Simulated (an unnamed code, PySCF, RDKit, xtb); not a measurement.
# Solving C3H7F2Ga, step by step

Given the formula C3H7F2Ga and nothing else, which arrangement of the atoms is the most stable in the gas at 298.15 K, and what are its properties?

Plan: many cheap relaxations first (GFN2-xTB), then density-functional screening, relaxation at PBE0-D3(BJ)/pcseg-1, vibrations and a final energy. The numbers are computed, not measured.

17 further runs of the same task are left out: 10 for a known fault of the program, 3 that didn't finish, 4 set aside as unsound or not needed.

### 1 Drawing up candidates

A program enumerates the bonding patterns with one Lewis structure each (two rings at most, one unusual centre or charged pair), with their diastereomers. O–O, O–halogen and N–halogen bonds and N–N–N chains are not drawn. That gives 32 candidates.

c008 C[CH+][Ga-]([CH3])([F])[F]; c033 C[CH2][Ga]([F])[CH2]F; c079 C[CH2][GaH][CH](F)F; c087 C[C@H](F)[C@H](F)[GaH2]; c130 [CH3][Ga]([CH2]F)[CH2]F; c149 C[C@H](CF)[GaH][F]; c156 C[C](C)(F)[GaH][F]; c172 C[C@H](F)[CH2][GaH][F]; c187 C[C@@H](F)[C@H](F)[GaH2]; c218 [CH2+][Ga@-]([CH3])([F])[CH2]F; c225 [CH3][Ga]([CH3])[CH](F)F; c301 [CH3][Ga-]([CH3])([F])[CH+]F; c311 C[C@H](F)[GaH][CH2]F; c346 [CH3][GaH][CH2]C(F)F; c364 CC[CH2][Ga]([F])[F]; c371 FC[CH]([GaH2])CF; c373 FC[C@H](F)[CH2][GaH2]; c446 [CH3][GaH][C](C)(F)F; c474 FCC[C@H](F)[GaH2]; c483 C[C@](F)([GaH2])CF; c494 [CH2+][Ga-]([F])([F])[CH2]C; c520 C[CH](C)[Ga]([F])[F]; c623 [CH3][GaH][C@H](F)CF; c645 CC(F)(F)[CH2][GaH2]; c745 FCC[CH2][GaH][F]; c785 FC(F)C[CH2][GaH2]; c788 FC[CH2][GaH][CH2]F; c793 [CH3][Ga]([F])[CH2]CF; c847 CC[C](F)(F)[GaH2]; c869 CC[C@H](F)[GaH][F]; c992 C[C@H](F)[Ga]([CH3])[F]; c997 C[C@H]([GaH2])C(F)F.

Candidates are built by distance geometry, with a force field where one applies, in up to four conformers (letters a to d).

### 2 First filter: tight binding

All 58 starts are relaxed the same way. One of them, c311b (enumerated, embedded by distance geometry and UFF), in full:

start.xyz reads:

```xyz
13
c311b
C     -1.197375    -2.255394     0.256559
C     -0.839094    -1.433873     1.476257
C      0.700760     0.986734     0.255293
F     -1.799278    -1.617314     2.419648
F      1.597782     0.144495    -0.446581
Ga    -0.817419     0.364767     0.791528
H     -0.420273    -2.110190    -0.513144
H     -2.170621    -1.930166    -0.145756
H     -1.242737    -3.307385     0.529361
H      0.157411    -1.754624     1.885265
H     -1.765822     0.864539     0.682619
H      0.635092     1.947235    -0.275536
H      1.014624     1.154680     1.287218
```

Started as:

```sh
xtb start.xyz --gfn 2 --opt
```

The log of the run, cut to the lines that bear on the results:

```text
* xtb version 6.7.1
[...]
          :  # basis functions                  37          :
[...]
          :  # electrons                        36          :
[...]
          :  Hamiltonian                  GFN2-xTB          :
[...]
          :  net charge                          0          :
          :  unpaired electrons                  0          :
[...]
   *** convergence criteria satisfied after 12 iterations ***
[...]
   *** GEOMETRY OPTIMIZATION CONVERGED AFTER 55 ITERATIONS ***
[...]
   *** convergence criteria satisfied after 3 iterations ***
[...]
         ::                     SUMMARY                     ::
         :::::::::::::::::::::::::::::::::::::::::::::::::::::
         :: total energy             -20.615735306105 Eh    ::
         :: gradient norm              0.000543598993 Eh/a0 ::
         :: HOMO-LUMO gap              4.233502533346 eV    ::
         ::.................................................::
         :: SCC energy               -20.751327562619 Eh    ::
         :: -> isotropic ES            0.032411496301 Eh    ::
         :: -> anisotropic ES         -0.000875224543 Eh    ::
         :: -> anisotropic XC          0.001276612310 Eh    ::
         :: -> dispersion             -0.006667674026 Eh    ::
         :: repulsion energy           0.135592256514 Eh    ::
         :: add. restraining           0.000000000000 Eh    ::
         :: total charge              -0.000000000000 e     ::
         :::::::::::::::::::::::::::::::::::::::::::::::::::::
[...]
        18        2.0000           -0.3945194             -10.7354 (HOMO)
        19                         -0.2389410              -6.5019 (LUMO)
[...]
          | TOTAL ENERGY              -20.615735306105 Eh   |
          | GRADIENT NORM               0.000543598993 Eh/α |
          | HOMO-LUMO GAP               4.233502533346 eV   |
           -------------------------------------------------
[...]
```

### 3 The minima found

35 of the 58 relaxations converged; 4 ended on a minimum already found. 31 distinct structures remain, the lowest 22 here:

```
label  start                    SMILES after     spin  energy (kcal/mol)           note
c745b  drawn    [CH3][CH2][CH2][F].[F][Ga] ‡  singlet               -2.3     fell apart
c745c  drawn    [CH3][CH2][CH2][F].[F][Ga] ‡  singlet               -1.9     fell apart
c149b  drawn    [CH3][CH2][CH2][F].[F][Ga] ‡  singlet               -1.9     fell apart
c869a  drawn    [CH3][CH2][CH2][F].[F][Ga] ‡  singlet               -1.8     fell apart
c869c  drawn    [CH3][CH2][CH2][F].[F][Ga] ‡  singlet               -0.8     fell apart
c494a  drawn             CC[CH2][Ga]([F])[F]  singlet                0.0  bonds changed
c008b  drawn            C[CH](C)[Ga]([F])[F]  singlet                1.7  bonds changed
c172a  drawn   [CH2][CH][CH3].[FH].[F][Ga] ‡  singlet               24.7     fell apart
c149a  drawn              C[C@H](CF)[GaH][F]  singlet               41.4               
c793a  drawn           [CH3][Ga]([F])[CH2]CF  singlet               45.2               
c793b  drawn           [CH3][Ga]([F])[CH2]CF  singlet               45.2               
c008c  drawn         C[C@H](F)[Ga]([CH3])[F]  singlet               49.0  bonds changed
c008a  drawn         C[C@H](F)[Ga]([CH3])[F]  singlet               49.0  bonds changed
c992a  drawn         C[C@H](F)[Ga]([CH3])[F]  singlet               49.7               
c033a  drawn           C[CH2][Ga]([F])[CH2]F  singlet               54.2               
c218a  drawn           C[CH2][Ga]([F])[CH2]F  singlet               55.0  bonds changed
c346a  drawn            [CH3][GaH][CH2]C(F)F  singlet               90.7               
c346c  drawn            [CH3][GaH][CH2]C(F)F  singlet               91.0               
c446b  drawn  [CH3][GaH]1[F][C]1([CH3])[F] ‡  singlet               93.4               
c346b  drawn            [CH3][GaH][CH2]C(F)F  singlet               94.1               
c446a  drawn  [CH3][GaH]1[F][C]1([CH3])[F] ‡  singlet               94.3               
c623a  drawn            [CH3][GaH][C@H](F)CF  singlet               95.2
```

‡ marks the bonded skeleton alone, with all bonds drawn single: no Lewis structure was assigned that passes a check against the bond lengths.

### 4 Single points on the low minima

A choice of the minima (the low ones first, few conformers of a pattern, up to a cap) and the lowest that fell apart get a single point at r2SCAN-D4/def2-SVP on the tight-binding geometry, and one at HF/STO-3G for comparison. The lowest singlets are also tried as triplets at the same geometry (label ending in t). The first, c494a:

input.yaml reads:

```yaml
basis:
  gaussian: {orbitals: def2-SVP}
crystal:
  periodic: [false, false, false]
  atoms:
    - {symbol: C, position_ang: [0.772265, 0.359027, -0.323393]}
    - {symbol: C, position_ang: [0.319391, 1.042174, 0.950575]}
    - {symbol: C, position_ang: [-0.384456, 0.079054, 1.892937]}
    - {symbol: F, position_ang: [-0.911365, -1.739451, -2.438763]}
    - {symbol: F, position_ang: [-2.451640, 0.427473, -1.248555]}
    - {symbol: Ga, position_ang: [-0.870656, -0.353139, -1.349696]}
    - {symbol: H, position_ang: [1.308788, 1.040550, -0.984329]}
    - {symbol: H, position_ang: [1.401457, -0.510700, -0.129290]}
    - {symbol: H, position_ang: [-0.354891, 1.868635, 0.707840]}
    - {symbol: H, position_ang: [1.198788, 1.465986, 1.445048]}
    - {symbol: H, position_ang: [0.268754, -0.749336, 2.162873]}
    - {symbol: H, position_ang: [-0.699797, 0.585207, 2.801779]}
    - {symbol: H, position_ang: [-1.275852, -0.328063, 1.398825]}
scf: {lower_state_search: off}
hamiltonian: {xc: r2scan, dispersion: d4}
```

Started as:

```sh
dft run input.yaml --threads 2 --pin off --max-ram 4350MiB --events-out events.jsonl --progress --plain --runs-dir runs
```

The log of the run, cut to the lines that bear on the results:

```text
Warning: RAYON_NUM_THREADS=2 ignored (pool sized by the plan → 2); use --threads N
Functional definition: r2SCAN
  name "r2SCAN"
[...]
1531 factors; their error is unknown
[...]
mean field -61021.70876977 eV, -2242.5064352892 hartree, gradient 5.8e-6 eV, S^2 0.000000; 0 other end points of the search recorded, 0 dependent functions left out
reference -61021.70878319 eV, -2242.5064357823 hartree; 37, 37 occupied and 100, 100 virtual orbitals, 1531 factors
Total energy: -61021.77523574 eV, -2242.5088778686 hartree
Checks for a lower state left out: stability, starts, cluster_reference, orbital_swaps, neighbouring_geometries, increment
```

Run time: 7.8 s. Hardware: 2 threads of Intel Xeon at 2.50GHz (Skylake/Cascade Lake), shared host; peak memory 0.19 GiB.

Relative energies in kcal/mol, each column from its lowest structure that stays in one piece:

| label | SMILES | spin | GFN2-xTB | HF/STO-3G | r2SCAN-D4/def2-SVP |
| --- | --- | --- | --- | --- | --- |
| c494a | CC[CH2][Ga]([F])[F] | singlet | 0.0 | 0.0 | 0.0 |
| c008b | C[CH](C)[Ga]([F])[F] | singlet | 1.7 | 7.2 | 3.7 |
| c745b | [CH3][CH2][CH2][F].[F][Ga] ‡ | singlet | -2.3 | 37.4 | 24.6 |
| c793a | [CH3][Ga]([F])[CH2]CF | singlet | 45.2 | 4.5 | 30.2 |
| c149a | C[C@H](CF)[GaH][F] | singlet | 41.4 | 7.1 | 37.3 |
| c008bt | C[CH](C)[Ga]([F])[F] | triplet | – | – | 111.6 |
| c494at | CC[CH2][Ga]([F])[F] | triplet | – | – | 123.5 |
| c793at | [CH3][Ga]([F])[CH2]CF | triplet | – | – | 153.6 |

‡ marks the bonded skeleton alone, with all bonds drawn single: no Lewis structure was assigned that passes a check against the bond lengths.

### 5 Third filter: density-functional geometries

3 candidates are relaxed at PBE0-D3(BJ)/pcseg-1 (chosen among the lowest in one piece). The first, c494a:

input.yaml reads:

```yaml
crystal:
  periodic: [false, false, false]
  atoms:
    - symbol: C
      position_ang: [0.772265, 0.359027, -0.323393]
    - symbol: C
      position_ang: [0.319391, 1.042174, 0.950575]
    - symbol: C
      position_ang: [-0.384456, 0.079054, 1.892937]
    - symbol: F
      position_ang: [-0.911365, -1.739451, -2.438763]
    - symbol: F
      position_ang: [-2.451640, 0.427473, -1.248555]
    - symbol: Ga
      position_ang: [-0.870656, -0.353139, -1.349696]
    - symbol: H
      position_ang: [1.308788, 1.040550, -0.984329]
    - symbol: H
      position_ang: [1.401457, -0.510700, -0.129290]
    - symbol: H
      position_ang: [-0.354891, 1.868635, 0.707840]
    - symbol: H
      position_ang: [1.198788, 1.465986, 1.445048]
    - symbol: H
      position_ang: [0.268754, -0.749336, 2.162873]
    - symbol: H
      position_ang: [-0.699797, 0.585207, 2.801779]
    - symbol: H
      position_ang: [-1.275852, -0.328063, 1.398825]
basis:
  gaussian: {orbitals: pcseg-1.json}
hamiltonian: {xc: pbe0, dispersion: d3bj}
scf: {lower_state_search: off}
relax: {f_tol: 0.003}
```

The basis set pcseg-1 is read from a file made from the Basis Set Exchange's data (not shown).

Started as:

```sh
dft run input.yaml --threads 2 --pin off --max-ram 4350MiB --events-out events.jsonl --progress --plain --runs-dir runs
```

The log of the run, cut to the lines that bear on the results:

```text
Warning: RAYON_NUM_THREADS=2 ignored (pool sized by the plan → 2); use --threads N
[...]
Functional definition: PBE0
  name "PBE0"
[...]
1426 factors; integrals over basis functions are off by at most 3.5e-4 eV
[...]
mean field -61015.79811859 eV, -2242.2892228647 hartree, gradient 3.6e-6 eV, S^2 0.000000; 0 other end points of the search recorded, 0 dependent functions left out
[...]
Atom 9 at     1.257692     1.386689     1.429025 Å, force     0.000003     0.000098     0.000197 eV/Å
Atom 10 at     0.131493    -0.767415     2.155564 Å, force    -0.000156     0.000044     0.000084 eV/Å
Atom 11 at    -0.639396     0.663953     2.854433 Å, force    -0.000038    -0.000155    -0.000108 eV/Å
Atom 12 at    -1.402797    -0.157063     1.491240 Å, force    -0.000288    -0.000029    -0.000216 eV/Å
Dipole moment:     0.626547     0.309656     0.484283 e Å
Checks for a lower state left out: stability, starts, cluster_reference, orbital_swaps, neighbouring_geometries, increment
```

It took 3.6 min on 2 threads of Intel Xeon at 2.50GHz (Skylake/Cascade Lake), shared host; peak memory 0.31 GiB.

Energy change by step (eV): 0.0000, -0.0738, -0.0849, -0.0946, -0.0957, -0.0966, -0.0972, -0.0978, -0.0981, -0.0984, -0.0985, -0.0985, -0.0986, -0.0987, -0.0987, -0.0987, -0.0987.

After the run. Bond lengths: C1–C2 1.524 Å, C2–C3 1.518 Å, C1–Ga6 1.957 Å, F4–Ga6 1.774 Å, F5–Ga6 1.777 Å, C1–H7 1.099 Å, C1–H8 1.099 Å, C2–H9 1.098 Å, C2–H10 1.100 Å, C3–H11 1.098 Å, C3–H12 1.096 Å, C3–H13 1.100 Å. Some angles: C1–C2–C3 113.4°, C2–C1–Ga6 113.8°, C1–Ga6–F4 125.6°, C1–Ga6–F5 123.8°, F4–Ga6–F5 110.6°, C1–C2–H9 109.8°, C1–C2–H10 108.3°, C3–C2–H9 109.5°, C3–C2–H10 109.6°, C2–C1–H7 112.0°.

### 6 After refinement

| label | spin | r2SCAN-D4/def2-SVP (kcal/mol) | PBE0-D3(BJ)/pcseg-1, relaxed (kcal/mol) | time |
| --- | --- | --- | --- | --- |
| c494a | singlet | 0.0 | 0.0 | 3.6 min |
| c008b | singlet | 3.7 | 2.0 | 1.8 min |
| c793a | singlet | 30.2 | 27.2 | 11 min |

c494a: Bond lengths: C1–C2 1.524 Å, C2–C3 1.518 Å, C1–Ga6 1.957 Å, F4–Ga6 1.774 Å, F5–Ga6 1.777 Å, C1–H7 1.099 Å, C1–H8 1.099 Å, C2–H9 1.098 Å, C2–H10 1.100 Å, C3–H11 1.098 Å, C3–H12 1.096 Å, C3–H13 1.100 Å. Some angles: C1–C2–C3 113.4°, C2–C1–Ga6 113.8°, C1–Ga6–F4 125.6°, C1–Ga6–F5 123.8°, F4–Ga6–F5 110.6°, C1–C2–H9 109.8°, C1–C2–H10 108.3°, C3–C2–H9 109.5°, C3–C2–H10 109.6°, C2–C1–H7 112.0°.

c008b: Bond lengths: C1–C2 1.525 Å, C2–C3 1.525 Å, C2–Ga6 1.971 Å, F4–Ga6 1.776 Å, F5–Ga6 1.776 Å, C1–H7 1.097 Å, C1–H8 1.096 Å, C1–H9 1.099 Å, C2–H10 1.102 Å, C3–H11 1.099 Å, C3–H12 1.096 Å, C3–H13 1.097 Å. Some angles: C1–C2–C3 113.2°, C1–C2–Ga6 111.4°, C3–C2–Ga6 111.4°, C2–Ga6–F4 124.5°, C2–Ga6–F5 124.6°, F4–Ga6–F5 110.9°, C1–C2–H10 108.6°, C3–C2–H10 108.6°, Ga6–C2–H10 103.2°, C2–C1–H7 111.8°.

c793a: Bond lengths: C2–C3 1.501 Å, C3–F5 1.445 Å, C1–Ga6 1.952 Å, C2–Ga6 1.995 Å, F4–Ga6 1.798 Å, C1–H7 1.097 Å, C1–H8 1.096 Å, C1–H9 1.095 Å, C2–H10 1.096 Å, C2–H11 1.095 Å, C3–H12 1.094 Å, C3–H13 1.093 Å. Some angles: C2–C3–F5 107.0°, C3–C2–Ga6 99.6°, C1–Ga6–C2 134.8°, C1–Ga6–F4 114.9°, C2–Ga6–F4 110.0°, C2–C3–H12 115.5°, C2–C3–H13 113.8°, F5–C3–H12 104.6°, F5–C3–H13 104.9°, C3–C2–H10 112.8°.

### 7 Vibrations and thermal terms

The lowest few in one piece go on as finalists. Harmonic vibrations at PBE0-D3(BJ)/pcseg-1 test each finalist and give the zero-point energy and the thermal terms. The first, c494a:

input.yaml reads:

```yaml
crystal:
  periodic: [false, false, false]
  atoms:
    - {symbol: C, position_ang: [0.718405, 0.319821, -0.348499]}
    - {symbol: C, position_ang: [0.336652, 1.027298, 0.946647]}
    - {symbol: C, position_ang: [-0.432182, 0.143232, 1.912375]}
    - {symbol: F, position_ang: [-0.731434, -1.536069, -2.687321]}
    - {symbol: F, position_ang: [-2.495767, 0.109148, -1.043006]}
    - {symbol: Ga, position_ang: [-0.813746, -0.373690, -1.349922]}
    - {symbol: H, position_ang: [1.264958, 0.983351, -1.033493]}
    - {symbol: H, position_ang: [1.381761, -0.536821, -0.162073]}
    - {symbol: H, position_ang: [-0.254852, 1.924983, 0.720882]}
    - {symbol: H, position_ang: [1.257692, 1.386689, 1.429025]}
    - {symbol: H, position_ang: [0.131493, -0.767415, 2.155564]}
    - {symbol: H, position_ang: [-0.639396, 0.663953, 2.854433]}
    - {symbol: H, position_ang: [-1.402797, -0.157063, 1.491240]}
basis:
  gaussian: {orbitals: pcseg-1.json}
hamiltonian: {xc: {name: PBE0}, dispersion: d3bj}
scf: {lower_state_search: "off"}
phonons: {}
```

The basis set pcseg-1 is read from a file made from the Basis Set Exchange's data (not shown).

Started as:

```sh
dft run input.yaml --threads 2 --pin off --max-ram 4350MiB --events-out events.jsonl --progress --plain --runs-dir runs
```

The log of the run, cut to the lines that bear on the results:

```text
Warning: RAYON_NUM_THREADS=2 ignored (pool sized by the plan → 2); use --threads N
[... 2 set-up lines as earlier in the session ...]
[...]
1430 factors; integrals over basis functions are off by at most 3.4e-4 eV
[...]
mean field -61015.89687089 eV, -2242.2928519447 hartree, gradient 3.5e-6 eV, S^2 0.000000; 0 other end points of the search recorded, 0 dependent functions left out
[...]
Atom 12 at    -1.402797    -0.157063     1.491240 Å, force    -0.000262     0.000032    -0.000374 eV/Å
Dipole moment:     0.626547     0.309655     0.484278 e Å
Vibrations: 21.73 79.98 96.02 169.38 192.92 211.53 287.67 398.43 553.16 675.11 685.52 708.37 815.89 900.58 1015.66 1042.13 1106.48 1213.85 1224.80 1310.51 1365.84 1414.86 1438.43 1482.88 1492.20 1496.18 3047.61 3055.11 3071.42 3102.01 3126.60 3136.35 3154.08 cm⁻¹, zero-point energy 2.671443 eV
Checks for a lower state left out: stability, starts, cluster_reference, orbital_swaps, neighbouring_geometries, increment
```

Run time: 13 min. Hardware: 2 threads of Intel Xeon at 2.50GHz (Skylake/Cascade Lake), shared host; peak memory 0.32 GiB.

### 8 Thermal terms of the finalists

At 298.15 K and 1 atm, ideal gas, rigid rotor and harmonic oscillator:

| label | SMILES | spin | point group | lowest mode (cm⁻¹) | zero-point (kcal/mol) | G − E (kcal/mol) |
| --- | --- | --- | --- | --- | --- | --- |
| c494a | CC[CH2][Ga]([F])[F] | singlet | C1 | 22 | 61.6 | 39.0 |
| c008b | C[CH](C)[Ga]([F])[F] | singlet | Cs | 23 | 61.4 | 39.3 |
| c793a | [CH3][Ga]([F])[CH2]CF | singlet | C1 | 43 | 60.3 | 37.4 |

Chiral structures get −RT ln 2 for their mirror image.

### 9 The final energy

Each finalist gets a single point at CCSD(T)/def2-SVP + MP2/def2-TZVPP - MP2/def2-SVP.

c494a, CCSD(T)/def2-SVP:

input.yaml reads:

```yaml
crystal:
  periodic: [false, false, false]
  atoms:
    - symbol: C
      position_ang: [0.718405, 0.319821, -0.348499]
    - symbol: C
      position_ang: [0.336652, 1.027298, 0.946647]
    - symbol: C
      position_ang: [-0.432182, 0.143232, 1.912375]
    - symbol: F
      position_ang: [-0.731434, -1.536069, -2.687321]
    - symbol: F
      position_ang: [-2.495767, 0.109148, -1.043006]
    - symbol: Ga
      position_ang: [-0.813746, -0.373690, -1.349922]
    - symbol: H
      position_ang: [1.264958, 0.983351, -1.033493]
    - symbol: H
      position_ang: [1.381761, -0.536821, -0.162073]
    - symbol: H
      position_ang: [-0.254852, 1.924983, 0.720882]
    - symbol: H
      position_ang: [1.257692, 1.386689, 1.429025]
    - symbol: H
      position_ang: [0.131493, -0.767415, 2.155564]
    - symbol: H
      position_ang: [-0.639396, 0.663953, 2.854433]
    - symbol: H
      position_ang: [-1.402797, -0.157063, 1.491240]
basis:
  gaussian:
    orbitals: def2-SVP
correlation:
  method: ccsd_t
  frozen_orbitals: {F: 1, C: 1, H: 0, Ga: 9}
```

Started as:

```sh
dft run input.yaml --threads 2 --pin off --max-ram 4350MiB --events-out events.jsonl --progress --plain --runs-dir runs
```

The log of the run, cut to the lines that bear on the results:

```text
Warning: RAYON_NUM_THREADS=2 ignored (pool sized by the plan → 2); use --threads N
Functional definition: HF
  name "HF"
[...]
1380 factors; integrals over basis functions are off by at most 1.2e-3 eV
[...]
mean field -60937.35004539 eV, -2239.4063093486 hartree, gradient 6.9e-7 eV, S^2 0.000000; 0 other end points of the search recorded, 0 dependent functions left out
14 core orbitals not correlated: weight in the atoms' cores, before any rotation towards them, 1.000 or more for the frozen orbitals, at most 0.000 for the correlated occupied ones
reference -60937.35004539 eV, -2239.4063093486 hartree; 23, 23 occupied and 100, 100 virtual orbitals, 1380 factors
second order -27.70135644 eV of doubles, -0.00000000 eV of singles
cycle   1  -27.71708950 eV  change   -1.6e-2 eV  update   1.3e-1
[...]
cycle   9  -28.59551834 eV  change    3.4e-6 eV  update   2.3e-5
perturbative correction -0.73288093 eV, -0.0269328774 hartree
Total energy: -60966.67844466 eV, -2240.4841081423 hartree
```

It took 60 s on 2 threads of Intel Xeon at 2.50GHz (Skylake/Cascade Lake), shared host; peak memory 1.1 GiB.

### 10 c494a at MP2/def2-TZVPP

input.yaml reads:

```yaml
crystal:
  periodic: [false, false, false]
  atoms:
    - {symbol: C, position_ang: [0.718405, 0.319821, -0.348499]}
    - {symbol: C, position_ang: [0.336652, 1.027298, 0.946647]}
    - {symbol: C, position_ang: [-0.432182, 0.143232, 1.912375]}
    - {symbol: F, position_ang: [-0.731434, -1.536069, -2.687321]}
    - {symbol: F, position_ang: [-2.495767, 0.109148, -1.043006]}
    - {symbol: Ga, position_ang: [-0.813746, -0.373690, -1.349922]}
    - {symbol: H, position_ang: [1.264958, 0.983351, -1.033493]}
    - {symbol: H, position_ang: [1.381761, -0.536821, -0.162073]}
    - {symbol: H, position_ang: [-0.254852, 1.924983, 0.720882]}
    - {symbol: H, position_ang: [1.257692, 1.386689, 1.429025]}
    - {symbol: H, position_ang: [0.131493, -0.767415, 2.155564]}
    - {symbol: H, position_ang: [-0.639396, 0.663953, 2.854433]}
    - {symbol: H, position_ang: [-1.402797, -0.157063, 1.491240]}
basis:
  gaussian:
    orbitals: def2-TZVPP
total_charge: 0
correlation:
  method: mp2
  frozen_orbitals: {F: 1, C: 1, H: 0, Ga: 9}
```

Started as:

```sh
dft run input.yaml --threads 2 --pin off --max-ram 4350MiB --events-out events.jsonl --progress --plain --runs-dir runs
```

The log of the run, cut to the lines that bear on the results:

```text
Warning: RAYON_NUM_THREADS=2 ignored (pool sized by the plan → 2); use --threads N
[... 2 set-up lines as earlier in the session ...]
[...]
1831 factors; integrals over basis functions are off by at most 9.5e-4 eV
[...]
mean field -60954.53477901 eV, -2240.0378366610 hartree, gradient 9.3e-6 eV, S^2 0.000000; 0 other end points of the search recorded, 0 dependent functions left out
14 core orbitals not correlated: weight in the atoms' cores, before any rotation towards them, 1.000 or more for the frozen orbitals, at most 0.000 for the correlated occupied ones
reference -60954.53477901 eV, -2240.0378366610 hartree; 23, 23 occupied and 264, 264 virtual orbitals, 1831 factors
second order -34.15542764 eV of doubles, -0.00000000 eV of singles
Total energy: -60988.69020664 eV, -2241.2930254752 hartree
```

Run time: 19 s. Hardware: 2 threads of Intel Xeon at 2.50GHz (Skylake/Cascade Lake), shared host; peak memory 0.94 GiB.

[end of part 1 of 2]
